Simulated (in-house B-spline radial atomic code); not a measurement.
# Og⁵⁺: density, ELF and screening along the radius, part 2 of 2

How do the shells of Og⁵⁺ show in real space, and how much do the settings move them?

Calculated with an in-house B-spline radial atomic code; several methods, spin-polarised, as named in each step. How do the shells of Og⁵⁺ show in real space, and how much do the settings move them?

## 4. OLYP, X2C, [Rn] 5f14 6d10 7s2 7p1

Settings of the run:

```ini
Z = 118
electrons = 113.0
configuration = [Rn] 5f14 6d10 7s2 7p1
hamiltonian = x2c
method = optx,lyp
spin_polarised = True
nucleus = fermi
rms_radius = 6.1351936736526005
mass_number = 295
atomic_mass = 295.216178
speed_of_light = 137.035999084
```

Results of the run:

```text
status: converged
scf [iteration, energy, orbital gradient]:
  - [1, -54318.7905201, 4.04]
  - [2, -54335.6994166, 0.435]
  - [3, -54339.0871177, 0.18]
  - [4, -54339.3283661, 0.0712]
  - [5, -54339.3504426, 0.0199]
  - [6, -54339.354434, 0.00219]
  - [7, -54339.354524, 0.00058]
  - [8, -54339.3545333, 2.04e-05]
  - [9, -54339.3545333, 3.81e-06]
  - [10, -54339.3545333, 3.57e-07]
energy [hartree]: {"total": -54339.3545333, "kinetic": 82876.0344959, "nuclear": -155253.92572, "coulomb": 18859.0922918, "xc": -820.555600849}
orbitals [hartree, bohr; first row names the columns]:
  - ["name", "occ", "eps", "<r>"]
  - ["1s up", 1.0, -8124.2302, 0.007725]
  - ["1s down", 1.0, -8124.2293, 0.007725]
  - ["2s up", 1.0, -1701.1097, 0.035729]
  - ["2s down", 1.0, -1701.1093, 0.035729]
  - ["2p up", 3.0, -1251.4745, 0.037363]
  - ["2p down", 3.0, -1251.4738, 0.037363]
  - ["3s up", 1.0, -463.97959, 0.096635]
  - ["3s down", 1.0, -463.97907, 0.096635]
  - ["3p up", 3.0, -344.73469, 0.10705]
  - ["3p down", 3.0, -344.73414, 0.10705]
  - ["3d up", 5.0, -270.37928, 0.10129]
  - ["3d down", 5.0, -270.37883, 0.10129]
  - ["4s up", 1.0, -138.09098, 0.20777]
  - ["4s down", 1.0, -138.09037, 0.20777]
  - ["4p up", 3.0, -99.40302, 0.2356]
  - ["4p down", 3.0, -99.402367, 0.2356]
  - ["4d up", 5.0, -71.705091, 0.24674]
  - ["4d down", 5.0, -71.704415, 0.24674]
  - ["5s up", 1.0, -39.614334, 0.40729]
  - ["5s down", 1.0, -39.613184, 0.40729]
  - ["5p up", 3.0, -26.449727, 0.47336]
  - ["5p down", 3.0, -26.448638, 0.47335]
  - ["4f up", 7.0, -48.793912, 0.23322]
  - ["4f down", 7.0, -48.793266, 0.23322]
  - ["5d up", 5.0, -16.264217, 0.53554]
  - ["5d down", 5.0, -16.262833, 0.53552]
  - ["6s up", 1.0, -10.003846, 0.80424]
  - ["6s down", 1.0, -10.001303, 0.80431]
  - ["6p up", 3.0, -6.133138, 0.98792]
  - ["6p down", 3.0, -6.1313931, 0.98746]
  - ["5f up", 7.0, -7.6018225, 0.61122]
  - ["5f down", 7.0, -7.6000826, 0.6112]
  - ["6d up", 5.0, -3.204966, 1.2764]
  - ["6d down", 5.0, -3.1960293, 1.2705]
  - ["7s up", 1.0, -2.8171769, 1.7013]
  - ["7s down", 1.0, -2.7864666, 1.6972]
  - ["7p up", 1.0, -1.9016273, 2.1869]
sum_r [bohr^k]: {"-1": 1452.733, "1": 53.14291, "2": 51.34295}
```

Wall time 0.41 s (1 thread, shared host).

The record's radial tables, every 4th point:

```csv
r (bohr),4πr²n (1/bohr),ELF,screened charge r·V (e),reduced gradient s,4πr²(n↑−n↓)
0.00262,232.3,0.9953,114.8,0.8337,0.0001207
0.00651,190.6,0.7411,111.1,0.8822,0.003840
0.0162,192.7,0.4757,103.7,0.3067,0.01536
0.0404,212.1,0.4736,89.54,0.4927,-0.002876
0.101,230.5,0.6231,66.62,0.3862,0.007279
0.250,156.9,0.6196,38.82,0.4371,-0.0007261
0.623,61.20,0.5227,15.85,0.4413,0.05394
1.55,10.31,0.5289,5.916,0.7621,0.3684
3.86,0.05008,0.02899,5.002,7.584,0.04133
```

## 5. Hartree-Fock, X2C, [Rn] 5f14 6d10 6f1 7s2

The settings differ from step 4 so:

```diff
@@ -2,5 +2,5 @@
 electrons = 113.0
-configuration = [Rn] 5f14 6d10 7s2 7p1
+configuration = [Rn] 5f14 6d10 6f1 7s2
 hamiltonian = x2c
-method = optx,lyp
+method = hf
 spin_polarised = True
```

Results of the run:

```text
status: converged
scf [iteration, energy, orbital gradient]:
  - [1, -54280.6649905, 3.98]
  - [2, -54299.5145003, 0.326]
  - [3, -54301.3521251, 0.15]
  - [4, -54301.5391706, 0.0635]
  - [5, -54301.5653916, 0.0136]
  - [6, -54301.5675569, 0.00195]
  - [7, -54301.5676128, 0.000761]
  - [8, -54301.5676271, 7.22e-05]
  - [9, -54301.5676272, 3.39e-06]
  - [10, -54301.5676272, 7.4e-07]
energy [hartree]: {"total": -54301.5676272, "kinetic": 82737.0745295, "nuclear": -155100.257601, "coulomb": 18844.4178741, "exact_exchange": -782.802429326}
orbitals [hartree, bohr; first row names the columns]:
  - ["name", "occ", "eps", "<r>"]
  - ["1s up", 1.0, -8179.3919, 0.0077178]
  - ["1s down", 1.0, -8179.3921, 0.0077178]
  - ["2s up", 1.0, -1720.3427, 0.035709]
  - ["2s down", 1.0, -1720.343, 0.035709]
  - ["2p up", 3.0, -1266.0677, 0.03736]
  - ["2p down", 3.0, -1266.0681, 0.03736]
  - ["3s up", 1.0, -473.44801, 0.096589]
  - ["3s down", 1.0, -473.44693, 0.096589]
  - ["3p up", 3.0, -352.2869, 0.10699]
  - ["3p down", 3.0, -352.28547, 0.10699]
  - ["3d up", 5.0, -276.29204, 0.10138]
  - ["3d down", 5.0, -276.2904, 0.10138]
  - ["4s up", 1.0, -143.09604, 0.20788]
  - ["4s down", 1.0, -143.09579, 0.20788]
  - ["4p up", 3.0, -103.53435, 0.23507]
  - ["4p down", 3.0, -103.53412, 0.23507]
  - ["4d up", 5.0, -74.794444, 0.2462]
  - ["4d down", 5.0, -74.794068, 0.2462]
  - ["5s up", 1.0, -41.885149, 0.40996]
  - ["5s down", 1.0, -41.883056, 0.40995]
  - ["5p up", 3.0, -28.444832, 0.47435]
  - ["5p down", 3.0, -28.44246, 0.47436]
  - ["4f up", 7.0, -50.931303, 0.23281]
  - ["4f down", 7.0, -50.929674, 0.23282]
  - ["5d up", 5.0, -17.69465, 0.53575]
  - ["5d down", 5.0, -17.692284, 0.53579]
  - ["6s up", 1.0, -10.897424, 0.81373]
  - ["6s down", 1.0, -10.89702, 0.81337]
  - ["6p up", 3.0, -6.8044964, 0.99703]
  - ["6p down", 3.0, -6.7975621, 0.99552]
  - ["5f up", 7.0, -8.2832577, 0.61221]
  - ["5f down", 7.0, -8.2797887, 0.61227]
  - ["6d up", 5.0, -3.5100394, 1.275]
  - ["6d down", 5.0, -3.4850103, 1.2697]
  - ["6f up", 1.0, -1.3692803, 2.212]
  - ["7s up", 1.0, -2.9800431, 1.709]
  - ["7s down", 1.0, -2.9531152, 1.7075]
sum_r [bohr^k]: {"-1": 1450.977, "1": 53.25906, "2": 51.86974}
```

It took 0.66 s on 1 thread, shared host.

Fields along the radius, from the same record (one point in 4):

```csv
r (bohr),4πr²n (1/bohr),ELF,screened charge r·V (e),reduced gradient s,4πr²(n↑−n↓)
0.00262,232.2,0.9954,114.8,0.8327,-0.0001524
0.00654,190.3,0.7375,111.1,0.8822,-0.0002645
0.0163,193.6,0.4809,103.6,0.3045,-0.001203
0.0406,211.3,0.4681,89.46,0.4924,-0.002679
0.101,230.6,0.6245,66.64,0.3868,0.02285
0.252,154.7,0.6136,38.63,0.4452,-0.0004986
0.628,60.25,0.5181,15.74,0.4488,0.03010
1.57,10.01,0.5294,5.870,0.7915,0.5153
3.90,0.07542,0.003131,5.004,5.091,0.06811
```

## 6. r2SCAN, non-rel., [Rn] 5f14 6d9 7s2 7p1 8d1

Settings of the run:

```ini
Z = 118
electrons = 113.0
configuration = [Rn] 5f14 6d9 7s2 7p1 8d1
hamiltonian = nr
method = r2scan
spin_polarised = True
```

Results of the run:

```text
status: converged
scf [iteration, energy, orbital gradient]:
  - [1, -46322.344611, 0.249]
  - [2, -46322.3642546, 0.00464]
  - [3, -46322.3646124, 0.00145]
  - [4, -46322.3646171, 0.000716]
  - [5, -46322.3646179, 6.02e-05]
  - [6, -46322.364618, 1.82e-05]
  - [7, -46322.364618, 8.1e-06]
  - [8, -46322.364618, 4.66e-06]
  - [9, -46322.364618, 3.49e-07]
energy [hartree]: {"total": -46322.364618, "kinetic": 46315.4602624, "nuclear": -109337.178924, "coulomb": 17348.7225213, "xc": -649.368477985}
orbitals [hartree, bohr; first row names the columns]:
  - ["name", "occ", "eps", "<r>"]
  - ["1s up", 1.0, -6197.1379, 0.012795]
  - ["1s down", 1.0, -6197.1366, 0.012795]
  - ["2s up", 1.0, -1134.9991, 0.053076]
  - ["2s down", 1.0, -1134.9933, 0.053076]
  - ["2p up", 3.0, -1106.5868, 0.044643]
  - ["2p down", 3.0, -1106.5818, 0.044642]
  - ["3s up", 1.0, -314.42173, 0.12971]
  - ["3s down", 1.0, -314.41994, 0.1297]
  - ["3p up", 3.0, -299.79707, 0.12233]
  - ["3p down", 3.0, -299.79508, 0.12232]
  - ["3d up", 5.0, -272.47121, 0.10506]
  - ["3d down", 5.0, -272.46753, 0.10506]
  - ["4s up", 1.0, -94.125859, 0.26516]
  - ["4s down", 1.0, -94.124017, 0.26516]
  - ["4p up", 3.0, -86.792496, 0.26177]
  - ["4p down", 3.0, -86.78989, 0.26176]
  - ["4d up", 5.0, -73.000699, 0.25239]
  - ["4d down", 5.0, -72.996663, 0.25239]
  - ["5s up", 1.0, -26.870682, 0.51047]
  - ["5s down", 1.0, -26.86403, 0.51052]
  - ["5p up", 3.0, -23.533142, 0.5199]
  - ["5p down", 3.0, -23.526344, 0.51993]
  - ["4f up", 7.0, -53.57176, 0.23059]
  - ["4f down", 7.0, -53.567551, 0.23059]
  - ["5d up", 5.0, -17.418984, 0.5411]
  - ["5d down", 5.0, -17.411477, 0.54106]
  - ["6s up", 1.0, -7.2073763, 1.0147]
  - ["6s down", 1.0, -7.168038, 1.0143]
  - ["6p up", 3.0, -5.9701069, 1.073]
  - ["6p down", 3.0, -5.9296512, 1.0724]
  - ["5f up", 7.0, -9.4226919, 0.58895]
  - ["5f down", 7.0, -9.4129817, 0.58858]
  - ["6d up", 5.0, -3.8780548, 1.2339]
  - ["6d down", 4.0, -3.8346066, 1.2315]
  - ["7s up", 1.0, -2.4210594, 2.0617]
  - ["7s down", 1.0, -2.3543533, 2.0644]
  - ["7p up", 1.0, -2.0299094, 2.2374]
  - ["8d up", 1.0, -0.79376525, 4.9592]
sum_r [bohr^k]: {"-1": 926.5863, "1": 58.97401, "2": 81.02692}
```

It took 0.57 s on 1 thread, shared host.

Meta-GGA runs start from a PBE run whose iterations are not counted.

Fields along the radius, from the same record (one point in 4):

```csv
r (bohr),4πr²n (1/bohr),ELF,screened charge r·V (e),reduced gradient s,4πr²(n↑−n↓)
0.00322,73.00,0.9965,115.1,0.4592,0.00001
0.00861,153.6,0.9119,110.7,0.6321,0.002004
0.0230,169.1,0.4240,100.9,0.2964,0.02132
0.0613,205.7,0.4017,82.01,0.3304,0.1064
0.164,178.7,0.3926,53.23,0.2268,0.1538
0.437,88.92,0.5780,24.68,0.1457,0.4631
1.17,21.67,0.6774,8.419,0.5195,1.214
3.11,0.5157,0.05338,5.372,2.944,0.2185
8.31,0.01821,0.006331,5.001,9.631,0.01821
```

## 7. Results

The summary covers parts 1 to 2.

| run | total energy (hartree) | highest level (eV) | radius holding 50 / 90 / 99 % (bohr) | radius at n = 0.001 (bohr) | ELF minima on the full grid (bohr) |
| --- | --- | --- | --- | --- | --- |
| PBE, X2C, [Rn] 5f14 6d10 7s2 7p1 | -54324.4511 | -51.885 | 0.297 / 1.14 / 2.20 | 3.42 | 0.010, 0.051, 0.13, 0.32, 0.78 |
| Hartree-Fock, X2C, [Rn] 5f14 6d10 7s2 7p1 | -54302.2529 | -55.938 | 0.296 / 1.14 / 2.20 | 3.44 | 0.010, 0.051, 0.13, 0.32, 0.79 |
| OLYP, X2C, [Rn] 5f14 6d10 7s2 7p1 | -54339.3545 | -51.746 | 0.296 / 1.13 / 2.19 | 3.42 | 0.010, 0.051, 0.13, 0.31, 0.78 |
| Hartree-Fock, X2C, [Rn] 5f14 6d10 6f1 7s2 | -54301.5676 | -37.260 | 0.296 / 1.14 / 2.19 | 3.50 | 0.010, 0.051, 0.13, 0.32, 0.79 |
| r2SCAN, non-rel., [Rn] 5f14 6d9 7s2 7p1 8d1 | -46322.3646 | -21.599 | 0.309 / 1.18 / 3.01 | 5.16 | 0.018, 0.061, 0.16, 0.34, 0.71, 1.9, 4.0 |

What this shows: In the first run ELF has 5 minima on the grid, which mark the borders between shells. On the record's full grid the screened charge (r times the electrostatic potential) falls from 117.6 near the nucleus to 5.00 at 7.7 bohr; far out it tends to the net charge, 5. The radius that holds 99 % of the electrons runs from 2.19 bohr (Hartree-Fock, X2C, [Rn] 5f14 6d10 6f1 7s2) to 3.01 bohr (r2SCAN, non-rel., [Rn] 5f14 6d9 7s2 7p1 8d1). The grid is coarse (about 26 % a step), so the places of minima are rough. For X2C runs ELF uses the non-relativistic kinetic energy density, and the fields carry no picture-change correction.
